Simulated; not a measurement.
# Rb2In: what a guessed cell relaxes into, part 2 of 2

The task: take a trial cell of Rb2In to zero force and stress.

DFT PBE, scalar-relativistic, plane waves, PAW.

### Step 4. Relaxation on the finer mesh

The end of the coarse run is made exact in the group found at a tolerance of 0.06 Å and reduced to its primitive cell.

Input file input.yaml:

```yaml
crystal:
  lattice:
    - [0.0, 4.5013259303, 4.5013259303]
    - [4.5013259303, 0.0, 4.5013259303]
    - [4.5013259303, 4.5013259303, 0.0]
  atoms:
    - { symbol: Rb, position: [0.25, 0.25, 0.25] }
    - { symbol: Rb, position: [0.75, 0.75, 0.75] }
    - { symbol: In, position: [0.0, 0.0, 0.0] }
basis:
  ecutwfc: 420
kpoints:
  mp_grid: { grid: [10, 10, 10] }
hamiltonian:
  xc: pbe
scf:
  occupations: { method: gaussian, width: 0.1 }
output:
  forces: true
  stress: true
  eigenvalues: true
  write_density: true
  write_potential: true
  elf: true
  volumetric_format: npy
relax:
  adjacent_minimum: "off"
  f_tol: 0.01
  max_steps: 80
  cell: { stress_tol: 0.05 }
```

On the command line:

```bash
$ dft run input.yaml --threads 1 --pin off --max-ram 2048MiB --backend cpu --events-out ev --progress --plain --runs-dir out
```

Log, shortened:

```text
Warning: RAYON_NUM_THREADS=1 ignored (pool sized by the plan → 1); use --threads N
[...]
Pseudopotentials: kind: paw
Pseudopotential: Rb, paw, valence charge 9, recommended cutoff 420 eV (normal), Rb.paw
Pseudopotential: In, paw, valence charge 13, recommended cutoff 420 eV (normal), In.paw
Functional definition: PBE
[...]
Crystal: 3 atoms, lattice volume = 182.411 Å³
Basis set: ecut = 420 eV, 3527 PW (Γ), exchange–correlation on 90×90×90 points (8 copies of the dense FFT grid, shifted against one another)
Bands: 20, of which v1, the nominal top of the filled ones, is band 16 counted from 1 (15 counted from 0)
Symmetry: 48 space group operations
Space group: Fm-3m (ITA 225), of the structure as read, at distance tolerance 5.7e-5 Å
k-points: 47 of 1000
[...]
SCF iter   1: F=—  HF=-12132.105795 eV  |F-HF|=—  |Δ(HF+E_count)|=         —  Δρ=1.87e-3  dr2=3.21e-2  ethr=1.77e-3  ⟨swp⟩=7.0  Hψ=4837  notcnv=0
[...]
  P = ⅓ Tr σ = 0.0183 GPa (0.183 kbar)
--- Band table (eV; the first three rows and the last of 47) ---
  k-point 0: bands = ["-25.2857", "-25.2705", "-11.8346", "-11.8346", "-11.8346", "-11.8228", "-11.8228", "-9.4288", "-9.4288", "-9.4288", "-9.3331", "-9.3331", "-9.3331", "-2.2507", "3.1405", "3.1405", "3.1405", "3.6843", "5.6297", "5.6297"]
[...]
--- Relaxed structure (3 steps of the walk, 3 accepted, 1 SCFs on fresh bases) ---
  F+E_penalty+E_count = -12132.10552987 eV   max|allowed force component| = 1.172e-16 eV/Å   (the final SCF, on the basis selected at the relaxed cell)
  cell:  # Å, volume = 191.7189 Å³
    - [-2.287344351642036e-33, 4.576621135787114, 4.576621135787114]
    - [4.576621135787114, -1.8860838040515085e-33, 4.576621135787114]
    - [4.576621135787114, 4.576621135787114, -1.904395297294727e-33]
  atoms:
    - { symbol: Rb, position: [0.24999999999999997, 0.24999999999999997, 0.24999999999999997] }
    - { symbol: Rb, position: [0.7499999999999999, 0.7499999999999999, 0.7499999999999999] }
    - { symbol: In, position: [2.2995901398138437e-33, -2.2776029739315222e-33, -5.929106691644842e-34] }
```

Run time: 34 s. Hardware: 1 thread of Arm Neoverse V2, shared host; peak memory 0.51 GiB.

Relaxation path:

| step | energy from step 1 (eV/cell) | largest force component (eV/Å) | pressure (GPa) | volume (Å³) |
| --- | --- | --- | --- | --- |
| 1 | 0.0000 | 0.0000 | 0.33 | 182.41 |
| 2 | -0.0037 | 0.0000 | 0.25 | 184.52 |
| 3 | -0.0093 | 0.0000 | 0.02 | 191.72 |
| 4 | -0.0096 | 0.0000 | 0.02 | 191.72 |

Step 1 is the start. Step 4 repeats the geometry before it on a plane-wave basis chosen anew for that cell, so its energy need not be comparable with the rows above.

Lengths and angles in the start's conventional setting:

|  | before | after | change |
| --- | --- | --- | --- |
| a (Å) | 9.003 | 9.153 | +1.7 % |
| b (Å) | 9.003 | 9.153 | +1.7 % |
| c (Å) | 9.003 | 9.153 | +1.7 % |
| volume (Å³/atom) | 60.80 | 63.91 | +5.1 % |
| shortest distance (Å) | 3.898 | 3.963 | +1.7 % |
| space group (0.01 Å) | Fm-3m | Fm-3m | same |

The run keeps the 48 symmetry operations of the start, so it could not have lowered the symmetry.

Axes a, b and c in the maps are those of this run's conventional cell (a, b, c = 9.153, 9.153, 9.153 Å).

Density in a lattice plane of the grid's cell (edges 9.15 and 9.15 Å, at 0.250 of the third edge), which holds Rb.

Ten even steps from ' ' (0.02 e/Å³) to '@' (2.07 e/Å³):
```
                                                
                                                
        ..::--::..              ..::--::..      
        ==@@@@@@==              ==@@@@@@==      
      ..**@@**@@**..          ..**@@**@@**..    
        ==@@@@@@==              ==@@@@@@==      
        ..::--::..              ..::--::..      
                                                
                                                
                                                
                                                
                                                
        ..::--::..              ..::--::..      
        ==@@@@@@==              ==@@@@@@==      
      ..**@@**@@**..          ..**@@**@@**..    
        ==@@@@@@==              ==@@@@@@==      
        ..::--::..              ..::--::..      
                                                
                                                
                                                
```
Columns run along the first of these edges and rows up along the second, over one cell in 24 and 20 even steps from the bottom left corner. Atoms in the plane (fractional): Rb at (0.25, 0.25), Rb at (0.75, 0.75), Rb at (0.25, 0.75), Rb at (0.75, 0.25).

ELF in the same plane.

Ten even steps from ' ' (0.04) to '@' (0.87):
```
----::              ::------::              ::--
::..      ::--::      ..::..      ::--::      ..
..    ..##@@@@@@##::    ..    ..##@@@@@@##..    
      **@@@@##@@@@**          **@@@@##@@@@**    
    ..##@@++  ++@@##..      ..##@@++  ++@@##..  
      **@@@@##@@@@**          **@@@@##@@@@**    
..    ..##@@@@@@##..    ..    ::##@@@@@@##..    
::..      ::--::      ..::..      ::--::      ..
----::              ::------::              ::--
------::..      ..::----------::..      ..::----
----::              ::------::              ::--
::..      ::--::      ..::..      ::--::      ..
..    ..##@@@@@@##..    ..    ..##@@@@@@##::    
      **@@@@##@@@@**          **@@@@##@@@@**    
    ..##@@++  ++@@##..      ..##@@++  ++@@##..  
      **@@@@##@@@@**          **@@@@##@@@@**    
..    ::##@@@@@@##..    ..    ..##@@@@@@##..    
::..      ::--::      ..::..      ::--::      ..
----::              ::------::              ::--
------::..      ..::----------::..      ..::----
```
Columns run along the first of these edges and rows up along the second, over one cell in 24 and 20 even steps from the bottom left corner. Atoms in the plane (fractional): Rb at (0.25, 0.25), Rb at (0.75, 0.75), Rb at (0.25, 0.75), Rb at (0.75, 0.25).

Both are smooth fields of the valence electrons: close to the nuclei they are not physical.

The highest ELF values outside the cores: 0.47 between the atoms, 1.8 Å from In.

### Step 5. Summary of results

What follows sums up all 2 parts. Changes of volume or cell count from the first structure of part 1.

| quantity | value |
| --- | --- |
| symmetry at the end (tolerance 0.05 Å) | space group Fm-3m (No. 225) |
| conventional cell | a = 9.153 Å, b = 9.153 Å, c = 9.153 Å, α = 90.00°, β = 90.00°, γ = 90.00° |
| volume | 63.91 Å³/atom |
| energy over the elements | +0.15 eV/atom |
| gap on the mesh | none (metal) |

The space group Fm-3m (No. 225) is kept, and the volume per atom grows by 53.4 % from the first guess. The formation energy is positive, so the separate elements lie lower. No finished test with a distortion of lower symmetry is shown, so the end may be a saddle point.
